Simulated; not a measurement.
# Zn7CdSe8: gaps at several levels of theory

How do gap and band edges of Zn7CdSe8 move from rung to rung, and at what price?

Method: DFT PBEsol, scalar-relativistic, plane waves, PAW.

That is the level of the relaxation; later steps name their own.

2 further runs of the same task are left out: 2 set aside as unsound or not needed.

### Step 1. The system as given

Symmetry: F-43m, No. 216, cubic system. The conventional cell has a = 11.381 Å, b = 11.381 Å, c = 11.381 Å, α = 90.00°, β = 90.00°, γ = 90.00°. Around Cd (site symmetry -43m) lie 4 Se at 2.58 Å. Zn (site symmetry 2mm) is surrounded by 4 Se at 2.44 to 2.46 Å. Zn (site symmetry -43m) has 4 Se at 2.46 Å as nearest neighbours. Se (site symmetry 3m) has 3 Zn at 2.44 Å and 1 Cd at 2.58 Å as nearest neighbours. Se (site symmetry 3m) is surrounded by 4 Zn at 2.46 Å.

Structure file:

```
Cd Zn Se
1.0
    -5.69040    0.00000    5.69040
    -5.69040   -5.69040    0.00000
     0.00000   -5.69040    5.69040
Cd Zn Se
1 7 8
Direct
  0.00000 0.50000 0.00000
  0.99905 0.00095 0.99905
  0.99905 0.49905 0.50095
  0.99905 0.00095 0.50095
  0.50095 0.49905 0.99905
  0.50095 0.00095 0.99905
  0.50095 0.49905 0.50095
  0.50000 0.00000 0.50000
  0.13076 0.10773 0.13076
  0.13076 0.63076 0.13076
  0.12490 0.12503 0.62503
  0.13076 0.63076 0.60773
  0.62503 0.12503 0.12490
  0.60773 0.63076 0.13076
  0.62503 0.12503 0.62503
  0.62503 0.62490 0.62503
```

This cell was relaxed beforehand with the same method: volume 23.03 Å³/atom, gap on the mesh 1.07 eV.

### Step 2. Band edges over the whole zone

The input, input.yaml:

```yaml
crystal:
  lattice:
    - [-5.6904027192, 0.0, 5.6904027192]
    - [-5.6904027192, -5.6904027192, 0.0]
    - [0.0, -5.6904027192, 5.6904027192]
  atoms:
    - { symbol: Cd, position: [0.0, 0.5, 0.0] }
    - { symbol: Zn, position: [-0.0009466377, 0.0009466377, -0.0009466377] }
    - { symbol: Zn, position: [-0.0009466377, 0.4990533623, 0.5009466377] }
    - { symbol: Zn, position: [-0.0009466377, 0.0009466377, 0.5009466377] }
    - { symbol: Zn, position: [0.5009466377, 0.4990533623, -0.0009466377] }
    - { symbol: Zn, position: [0.5009466377, 0.0009466377, -0.0009466377] }
    - { symbol: Zn, position: [0.5009466377, 0.4990533623, 0.5009466377] }
    - { symbol: Zn, position: [0.5, 0.0, 0.5] }
    - { symbol: Se, position: [0.1307554515, 0.1077336455, 0.1307554515] }
    - { symbol: Se, position: [0.1307554515, 0.6307554515, 0.1307554515] }
    - { symbol: Se, position: [0.1248952772, 0.1250349076, 0.6250349076] }
    - { symbol: Se, position: [0.1307554515, 0.6307554515, 0.6077336455] }
    - { symbol: Se, position: [0.6250349076, 0.1250349076, 0.1248952772] }
    - { symbol: Se, position: [0.6077336455, 0.6307554515, 0.1307554515] }
    - { symbol: Se, position: [0.6250349076, 0.1250349076, 0.6250349076] }
    - { symbol: Se, position: [0.6250349076, 0.6248952772, 0.6250349076] }
basis:
  ecutwfc: 420
kpoints:
  mp_grid: { grid: [4, 4, 4] }
  band_path: { path: [VBM, CBM], npoints: 2 }
hamiltonian:
  xc: pbesol
scf:
  occupations: { method: gaussian, width: 0.02 }
output:
  forces: true
  stress: true
  eigenvalues: true
```

Launch:

```
$ dft run input.yaml --threads 4 --pin off --max-ram 10240MiB --backend cpu --events-out ev --progress --plain --runs-dir out
```

Log, shortened:

```text
Warning: RAYON_NUM_THREADS=4 ignored (pool sized by the plan → 4); use --threads N
[...]
Pseudopotentials: kind: paw
Pseudopotential: Cd, paw, valence charge 20, recommended cutoff 420 eV (normal), Cd.paw
Pseudopotential: Zn, paw, valence charge 12, recommended cutoff 420 eV (normal), Zn.paw
Pseudopotential: Se, paw, valence charge 16, recommended cutoff 420 eV (normal), Se.paw
Functional definition: PBEsol
[...]
Crystal: 16 atoms, lattice volume = 368.518 Å³
Basis set: ecut = 420 eV, 7239 PW (Γ), exchange–correlation on 108×108×108 points (8 copies of the dense FFT grid, shifted against one another)
Bands: 140, of which v1, the nominal top of the filled ones, is band 116 counted from 1 (115 counted from 0)
Symmetry: 24 space group operations
Space group: F-43m (ITA 216), of the structure as read, at distance tolerance 7.2e-5 Å
k-points: 8 of 64 (time reversal used)
[...]
SCF iter   1: F=—  HF=-74554.446535 eV  |F-HF|=—  |Δ(HF+E_count)|=         —  Δρ=3.88e-3  dr2=5.97e-2  ethr=1.77e-3  ⟨swp⟩=6.0  Hψ=3953  notcnv=0  defer=14
[...]
SCF iter   8: F=-74554.429865 eV  HF=-74554.429865 eV  |F-HF|=4.62e-8  |Δ(HF+E_count)|=   8.68e-7  Δρ=4.64e-6  dr2=6.89e-8  ethr=4.31e-11  ⟨swp⟩=9.0  Hψ=5988  notcnv=0
[...]
NSCF: frozen V_eff on 16 k-points
NSCF: frozen V_eff on 16 k-points
NSCF: frozen V_eff on 12 k-points
NSCF: frozen V_eff on 2 k-points
NSCF: frozen V_eff on 2 k-points
NSCF: frozen V_eff on 2 k-points
NSCF: frozen V_eff on 2 k-points
NSCF: frozen V_eff on 2 k-points
NSCF: frozen V_eff on 3 k-points
SCF converged after 8 iterations
Free energy (F): -74554.429865 eV
[...]
E sigma→0 (E₀):  -74554.429865 eV
Fermi energy:    7.537015 eV
[...]
--- Forces (eV/Å), atoms counted from 1 ---
  atom   1  Cd     0.00000000     0.00000000    -0.00000000
  atom   2  Zn     0.00000000     0.00000000     0.00087588
  atom   3  Zn    -0.00087588     0.00000000    -0.00000000
  atom   4  Zn     0.00000000     0.00087588     0.00000000
  atom   5  Zn     0.00000000    -0.00087588     0.00000000
  atom   6  Zn     0.00087588     0.00000000    -0.00000000
  atom   7  Zn     0.00000000     0.00000000    -0.00087588
  atom   8  Zn     0.00000000     0.00000000     0.00000000
[...]
--- Stress (GPa, compression-positive) ---
        0.002453       0.000000       0.000000
        0.000000       0.002453       0.000000
        0.000000       0.000000       0.002453
  P = ⅓ Tr σ = 0.0025 GPa (0.025 kbar)
--- Band table (eV; the first three rows and the last of 8) ---
[...]
```

It took 67 s on 4 threads of Arm Neoverse V2, shared host; peak memory 1.7 GiB.

### Step 3. The run at PBEsol

input.yaml, as its differences from that of step 2:

```diff
@@ -26,3 +26,3 @@
   mp_grid: { grid: [4, 4, 4] }
-  band_path: { path: [VBM, CBM], npoints: 2 }
+  band_path: { path: [[0.0, 0.0, 0.0], [0.05, 0.0, 0.0]], npoints: 1 }
 hamiltonian:
@@ -31,2 +31,3 @@
   occupations: { method: gaussian, width: 0.02 }
+  n_extra_bands: 11
 output:
```

Launch:

```
$ dft run input.yaml --threads 4 --pin off --max-ram 10240MiB --backend cpu --events-out ev --progress --plain --runs-dir out
```

Log:

```text
Warning: RAYON_NUM_THREADS=4 ignored (pool sized by the plan → 4); use --threads N
scf.n_extra_bands = 11 over 116 filled bands (N_el = 232.0): the run solves 127 bands
Engine: dft, aarch64-unknown-linux-gnu
[... 5 set-up lines as earlier in the session ...]
  exchange = pbesol_x
  correlation = pbesol_c
Crystal: 16 atoms, lattice volume = 368.518 Å³
Basis set: ecut = 420 eV, 7239 PW (Γ), exchange–correlation on 108×108×108 points (8 copies of the dense FFT grid, shifted against one another)
Bands: 127, of which v1, the nominal top of the filled ones, is band 116 counted from 1 (115 counted from 0)
[... 2 set-up lines as earlier in the session ...]
k-points: 8 of 64 (time reversal used)
Non-local potential: Cd, projectors of the file, l = 0: 3, l = 1: 2, l = 2: 2, l = 3: 1
Non-local potential: Zn, projectors of the file, l = 0: 2, l = 1: 2, l = 2: 3, l = 3: 1
Non-local potential: Se, projectors of the file, l = 0: 2, l = 1: 2, l = 2: 3, l = 3: 1
PAW form: soft (Blöchl's): semilocal exchange-correlation on the pseudo side does not see the compensation charge
PAW frozen core: Cd, regenerated for the run's functional, and the local potential with it (the file was generated under x = pbe(κ = 0.804, μ = 0.2195149727645171), c = pbe(β = 0.06672455060314922))
PAW frozen core: Zn, regenerated for the run's functional, and the local potential with it (the file was generated under x = pbe(κ = 0.804, μ = 0.2195149727645171), c = pbe(β = 0.06672455060314922))
PAW frozen core: Se, regenerated for the run's functional, and the local potential with it (the file was generated under x = pbe(κ = 0.804, μ = 0.2195149727645171), c = pbe(β = 0.06672455060314922))
PAW one-centre angular grid: Cd, 590 points (default); XC on 64 Gauss nodes
PAW one-centre angular grid: Zn, 590 points (default); XC on 64 Gauss nodes
PAW one-centre angular grid: Se, 590 points (default); XC on 64 Gauss nodes
Initial density: superposition of atomic densities (neutral atoms: chi_scale 0, normalization atom), corrected by the library's trained network
Initial wavefunctions: pseudopotential atomic-orbital guess
Functional: x = pbesol(κ = 0.804, μ = 0.12345679012345678), c = pbesol(β = 0.046)
SCF iter   1: F=—  HF=-74554.445727 eV  |F-HF|=—  |Δ(HF+E_count)|=         —  Δρ=3.89e-3  dr2=6.03e-2  ethr=1.77e-3  ⟨swp⟩=6.0  Hψ=3546  notcnv=0
preconditioner: auto → Resta (q_TF=auto, 2.526 Å⁻¹)  ε∞=6.7  [insulator: Δε(μ)=1.036 eV  Ē_g=9.747 eV  σ=0.020 eV  W_gap=1.00  n_scr=112 (ndim 8)  ℏωp=23.2 eV  f_vac=0.126  D(μ)=0.00/eV (n_scr^D=0)  ε∞_Penn≈6.7]
SCF iter   2: F=—  HF=-74554.432263 eV  |F-HF|=—  |Δ(HF+E_count)|=   1.35e-2  Δρ=1.44e-3  dr2=1.30e-2  ethr=2.60e-5  ⟨swp⟩=2.0  Hψ=1858  notcnv=0  defer=30
SCF iter   3: F=—  HF=-74554.430154 eV  |F-HF|=—  |Δ(HF+E_count)|=   2.11e-3  Δρ=9.99e-4  dr2=3.91e-3  ethr=5.62e-6  ⟨swp⟩=2.0  Hψ=1515  notcnv=0  defer=30
SCF iter   4: F=—  HF=-74554.429609 eV  |F-HF|=—  |Δ(HF+E_count)|=   5.45e-4  Δρ=3.73e-4  dr2=5.55e-4  ethr=1.68e-6  ⟨swp⟩=2.0  Hψ=1491  notcnv=0  defer=30
SCF iter   5: F=—  HF=-74554.429810 eV  |F-HF|=—  |Δ(HF+E_count)|=   2.01e-4  Δρ=1.55e-4  dr2=1.14e-4  ethr=2.39e-7  ⟨swp⟩=2.0  Hψ=1561  notcnv=0  defer=30
SCF iter   6: F=—  HF=-74554.429926 eV  |F-HF|=—  |Δ(HF+E_count)|=   1.16e-4  Δρ=4.52e-5  dr2=7.08e-6  ethr=4.92e-8  ⟨swp⟩=2.0  Hψ=1562  notcnv=0  defer=30
SCF iter   7: F=—  HF=-74554.429864 eV  |F-HF|=—  |Δ(HF+E_count)|=   6.25e-5  Δρ=1.70e-5  dr2=8.86e-7  ethr=3.05e-9  ⟨swp⟩=2.0  Hψ=1914  notcnv=0  defer=30
SCF iter   8: F=-74554.429865 eV  HF=-74554.429865 eV  |F-HF|=2.92e-8  |Δ(HF+E_count)|=   1.32e-6  Δρ=4.90e-6  dr2=8.42e-8  ethr=4.31e-11  ⟨swp⟩=6.9  Hψ=4834  notcnv=0
SCF 1 converged in 8 iterations: F = -74554.429865 eV  dr2 = 8.42e-8
NSCF: frozen V_eff on 2 k-points
SCF converged after 8 iterations
Free energy (F): -74554.429865 eV
Harris-Foulkes:  -74554.429865 eV  (|F-HF|=2.92e-8)
Internal energy: -74554.429865 eV  (E = F + TS)
E sigma→0 (E₀):  -74554.429865 eV
Fermi energy:    7.537012 eV
--- Per-component energies (eV) ---
  E_band       = -3553.109120
  E_kinetic    = 2376.247868
  E_local      = -36967.789753  (includes V_loc(G=0)·N_el)
  E_nonlocal   = -397.151141
  E_hartree    = 17190.365883
  E_xc         = -1952.423061
  E_vxc        = -1374.279431  (∫ρ·V_xc dr)
  E_paw        = -31493.779135  (= ΣΔE_a)
  E_vpaw       = -1570.869170  (= ΣTr[D̂ρ^β])
  E_aug_tail   = -0.007088  (compensation charges beyond the density's cutoff)
  E_ewald      = -23323.884485
  E_core_change = 13.991048  (= ΣΔE_core)
  E_smearing   = -0.000000  (= −TS)
  E_closure    = 0.000000  (closes the sum)
  Σ components = -74554.429865   (vs F -74554.429865, Δ=0.00e0)
--- Forces (eV/Å), atoms counted from 1 ---
  atom   1  Cd     0.00000000     0.00000000     0.00000000
  atom   2  Zn     0.00000000     0.00000000     0.00088449
  atom   3  Zn    -0.00088449     0.00000000    -0.00000000
  atom   4  Zn     0.00000000     0.00088449     0.00000000
  atom   5  Zn     0.00000000    -0.00088449     0.00000000
  atom   6  Zn     0.00088449     0.00000000    -0.00000000
  atom   7  Zn     0.00000000     0.00000000    -0.00088449
  atom   8  Zn     0.00000000     0.00000000    -0.00000000
  atom   9  Se    -0.00025626    -0.00025626    -0.00025626
  atom  10  Se     0.00025626     0.00025626    -0.00025626
  atom  11  Se    -0.00004388     0.00004388     0.00004388
  atom  12  Se     0.00025626    -0.00025626     0.00025626
  atom  13  Se     0.00004388    -0.00004388     0.00004388
  atom  14  Se    -0.00025626     0.00025626     0.00025626
  atom  15  Se     0.00004388     0.00004388    -0.00004388
  atom  16  Se    -0.00004388    -0.00004388    -0.00004388
  max |Σ_I F_I| component: 3.56e-16 eV/Å
--- Stress (GPa, compression-positive) ---
        0.002445      -0.000000       0.000000
        0.000000       0.002445       0.000000
        0.000000       0.000000       0.002445
  P = ⅓ Tr σ = 0.0024 GPa (0.024 kbar)
--- Band table (eV; the first three rows and the last of 8) ---
  k-point 0: bands = ["-94.5401", "-55.6406", "-55.6406", "-55.6406", "-40.0070", "-40.0067", "-40.0067", "-40.0067", "-40.0063", "-40.0063", "-40.0062", "-40.0062", "-40.0062", "-40.0060", "-40.0060", "-40.0060", "-40.0021", "-40.0021", "-40.0021", "-40.0020", "-40.0020", "-40.0020", "-40.0020", "-40.0020", "-39.8584", "-39.8584", "-39.8583", "-39.8583", "-39.8583", "-39.8582", "-39.8582", "-39.8582", "-39.8484", "-39.8481", "-39.8481", "-39.8481", "-39.8471", "-39.8471", "-39.8470", "-39.8470", "-39.8470", "-39.8468", "-39.8468", "-39.8468", "-6.3125", "-5.5515", "-5.5515", "-5.5515", "-5.5199", "-5.2835", "-5.2835", "-5.2835", "-0.7064", "-0.7064", "-0.7064", "-0.6656", "-0.6656", "0.4054", "0.4054", "0.4054", "0.4189", "0.4504", "0.4504", "0.4650", "0.4650", "0.4650", "0.5706", "0.5706", "0.5722", "0.5722", "0.5722", "0.6376", "0.6376", "0.6376", "0.7539", "0.7539", "0.7625", "0.7625", "0.7625", "0.7812", "0.7812", "0.7812", "0.7975", "0.7975", "0.8111", "0.8720", "0.8720", "0.8720", "0.9108", "0.9235", "0.9235", "0.9235", "1.6992", "1.6992", "1.6992", "1.7631", "2.1190", "2.1190", "2.4697", "4.7489", "4.7489", "4.7489", "4.7826", "4.7826", "4.7826", "5.9821", "5.9821", "6.0880", "6.0880", "6.0880", "6.2047", "6.2047", "6.2047", "7.0021", "7.0021", "7.0021", "8.0716", "9.3867", "9.3867", "9.3867", "9.5091", "9.8436", "9.8436", "9.8436", "10.2649", "10.4769", "10.4769"]
  k-point 1: bands = ["-94.5401", "-55.6406", "-55.6406", "-55.6406", "-40.0069", "-40.0068", "-40.0067", "-40.0067", "-40.0063", "-40.0063", "-40.0062", "-40.0062", "-40.0062", "-40.0060", "-40.0060", "-40.0060", "-40.0021", "-40.0021", "-40.0021", "-40.0020", "-40.0020", "-40.0020", "-40.0020", "-40.0020", "-39.8584", "-39.8584", "-39.8583", "-39.8583", "-39.8583", "-39.8582", "-39.8582", "-39.8582", "-39.8484", "-39.8481", "-39.8481", "-39.8481", "-39.8470", "-39.8470", "-39.8470", "-39.8470", "-39.8470", "-39.8468", "-39.8468", "-39.8468", "-6.2153", "-5.6780", "-5.5166", "-5.5166", "-5.4944", "-5.3266", "-5.3266", "-5.3156", "-0.7399", "-0.7119", "-0.7119", "-0.6590", "-0.6590", "0.4092", "0.4181", "0.4181", "0.4483", "0.4625", "0.4625", "0.4656", "0.4656", "0.4882", "0.5552", "0.5552", "0.5702", "0.5702", "0.5703", "0.6137", "0.6326", "0.6326", "0.6381", "0.7214", "0.7319", "0.7319", "0.7583", "0.7583", "0.7661", "0.7661", "0.7831", "0.7894", "0.7894", "0.8026", "0.8542", "0.8542", "0.8889", "0.9070", "0.9070", "0.9178", "1.9150", "1.9150", "1.9632", "2.2846", "2.2846", "2.4029", "2.6668", "4.4701", "4.4701", "4.4703", "4.9157", "4.9426", "4.9426", "5.3639", "5.3639", "5.4287", "5.7400", "5.8534", "5.8778", "5.8778", "6.2342", "6.2342", "6.8601", "6.8601", "9.0778", "9.5009", "10.0974", "10.0974", "10.1358", "10.2829", "10.2962", "10.2962", "10.9395", "11.0772", "11.0772"]
  k-point 2: bands = ["-94.5401", "-55.6406", "-55.6406", "-55.6406", "-40.0069", "-40.0068", "-40.0067", "-40.0067", "-40.0062", "-40.0062", "-40.0062", "-40.0061", "-40.0061", "-40.0061", "-40.0061", "-40.0060", "-40.0021", "-40.0020", "-40.0020", "-40.0020", "-40.0020", "-40.0020", "-40.0020", "-40.0020", "-39.8584", "-39.8584", "-39.8583", "-39.8583", "-39.8583", "-39.8582", "-39.8582", "-39.8582", "-39.8483", "-39.8482", "-39.8481", "-39.8481", "-39.8470", "-39.8470", "-39.8470", "-39.8470", "-39.8470", "-39.8468", "-39.8468", "-39.8468", "-5.9926", "-5.9297", "-5.4516", "-5.4391", "-5.4391", "-5.4123", "-5.4123", "-5.3649", "-0.7710", "-0.7164", "-0.7164", "-0.6534", "-0.6534", "0.4335", "0.4335", "0.4347", "0.4644", "0.4659", "0.4659", "0.4734", "0.4734", "0.4929", "0.5334", "0.5509", "0.5509", "0.5560", "0.5560", "0.5671", "0.6045", "0.6522", "0.6522", "0.6528", "0.6704", "0.6704", "0.7526", "0.7526", "0.7651", "0.7651", "0.7814", "0.7814", "0.7895", "0.7906", "0.8500", "0.8500", "0.8795", "0.8920", "0.8920", "0.9145", "2.2784", "2.2784", "2.2988", "2.3338", "2.3338", "2.6429", "3.8832", "3.9093", "4.4454", "4.4454", "4.4507", "4.5283", "4.5283", "4.7183", "5.3047", "5.3163", "5.3163", "5.4005", "5.4600", "5.4600", "6.4336", "6.4336", "6.6108", "6.6108", "9.5063", "9.6739", "10.4642", "10.5370", "10.5370", "10.7576", "10.7738", "10.7738", "12.3390", "12.3390", "12.3789"]
  k-point 7: bands = ["-94.5401", "-55.6406", "-55.6406", "-55.6406", "-40.0069", "-40.0068", "-40.0067", "-40.0067", "-40.0062", "-40.0062", "-40.0062", "-40.0062", "-40.0061", "-40.0061", "-40.0061", "-40.0061", "-40.0021", "-40.0021", "-40.0020", "-40.0020", "-40.0020", "-40.0020", "-40.0020", "-40.0020", "-39.8584", "-39.8584", "-39.8583", "-39.8583", "-39.8583", "-39.8582", "-39.8582", "-39.8582", "-39.8483", "-39.8482", "-39.8481", "-39.8481", "-39.8470", "-39.8470", "-39.8470", "-39.8470", "-39.8470", "-39.8468", "-39.8468", "-39.8468", "-5.8194", "-5.7773", "-5.7748", "-5.6655", "-5.3853", "-5.3567", "-5.3538", "-5.3433", "-0.7785", "-0.7278", "-0.7260", "-0.6495", "-0.6485", "0.4435", "0.4445", "0.4456", "0.4483", "0.4773", "0.4824", "0.4910", "0.5023", "0.5148", "0.5195", "0.5210", "0.5387", "0.5428", "0.5456", "0.5488", "0.5512", "0.5527", "0.6589", "0.6985", "0.7095", "0.7227", "0.7383", "0.7414", "0.7446", "0.7487", "0.7584", "0.7600", "0.7672", "0.7681", "0.7861", "0.7863", "0.8978", "0.9254", "0.9413", "0.9834", "2.2822", "2.3041", "2.3276", "2.5353", "3.4908", "3.5073", "3.6173", "3.6177", "3.8748", "3.9919", "3.9940", "4.0509", "5.0989", "5.1206", "5.1334", "5.2030", "5.2270", "5.2584", "5.2610", "5.4270", "5.9684", "6.0002", "6.1694", "6.1737", "10.9490", "10.9576", "10.9668", "11.0383", "11.4021", "11.4926", "11.5439", "11.5795", "11.6908", "11.8592", "11.8745"]
```

Run time: 15 s. Hardware: 4 threads of Arm Neoverse V2, shared host; peak memory 1.3 GiB.

Levels at named points, in eV from the top of the last band filled by count:

```csv
point,band 114,band 115,band 116,band 117,band 118,band 119
Γ,0.00,0.00,0.00,1.07,2.38,2.38
near G,-0.10,-0.01,-0.01,1.16,2.40,2.43
```

### Step 4. Levels with r2SCAN

input.yaml, as its differences from that of step 3:

```diff
@@ -23,3 +23,3 @@
 basis:
-  ecutwfc: 420
+  ecutwfc: 500
 kpoints:
@@ -28,3 +28,3 @@
 hamiltonian:
-  xc: pbesol
+  xc: r2scan
 scf:
```

Launch:

```
$ dft run input.yaml --threads 4 --pin off --max-ram 10240MiB --backend cpu --events-out ev --progress --plain --runs-dir out
```

Log, shortened:

```text
Warning: RAYON_NUM_THREADS=4 ignored (pool sized by the plan → 4); use --threads N
scf.n_extra_bands = 11 over 116 filled bands (N_el = 232.0): the run solves 127 bands
[...]
[... 1 set-up line as earlier in the session ...]
Pseudopotential: Cd, paw, valence charge 20, recommended cutoff 500 eV (meta_gga), Cd.paw
Pseudopotential: Zn, paw, valence charge 12, recommended cutoff 500 eV (meta_gga), Zn.paw
Pseudopotential: Se, paw, valence charge 16, recommended cutoff 500 eV (meta_gga), Se.paw
Functional definition: r2SCAN
[...]
Crystal: 16 atoms, lattice volume = 368.518 Å³
Basis set: ecut = 500 eV, 9377 PW (Γ), exchange–correlation on 240×240×240 points (64 copies of the dense FFT grid, shifted against one another)
Bands: 127, of which v1, the nominal top of the filled ones, is band 116 counted from 1 (115 counted from 0)
[... 1 set-up line as earlier in the session ...]
[...]
NSCF: frozen V_eff on 2 k-points
SCF converged after 10 iterations
Free energy (F): -75386.115322 eV
[...]
E sigma→0 (E₀):  -75386.115322 eV
Fermi energy:    7.703749 eV
[...]
--- Forces (eV/Å), atoms counted from 1 ---
  atom   1  Cd     0.00000000     0.00000000     0.00000000
  atom   2  Zn     0.00000000     0.00000000     0.00696254
  atom   3  Zn    -0.00696254     0.00000000    -0.00000000
  atom   4  Zn     0.00000000     0.00696254     0.00000000
  atom   5  Zn     0.00000000    -0.00696254     0.00000000
  atom   6  Zn     0.00696254     0.00000000    -0.00000000
  atom   7  Zn     0.00000000     0.00000000    -0.00696254
  atom   8  Zn     0.00000000     0.00000000     0.00000000
[...]
--- Stress (GPa, compression-positive) ---
        1.203867      -0.000000       0.000000
       -0.000000       1.203867       0.000000
        0.000000       0.000000       1.203867
  P = ⅓ Tr σ = 1.2039 GPa (12.039 kbar)
--- Band table (eV; the first three rows and the last of 8) ---
[...]
```

Wall time 28 s (4 threads of Arm Neoverse V2, shared host); peak memory 2.2 GiB.

Levels at named points, in eV from the top of the last band filled by count:

```csv
point,band 114,band 115,band 116,band 117,band 118,band 119
Γ,0.00,0.00,0.00,1.75,2.97,2.97
near G,-0.08,-0.01,-0.01,1.82,2.98,3.01
```

(Part 1 of 2 ends here.)
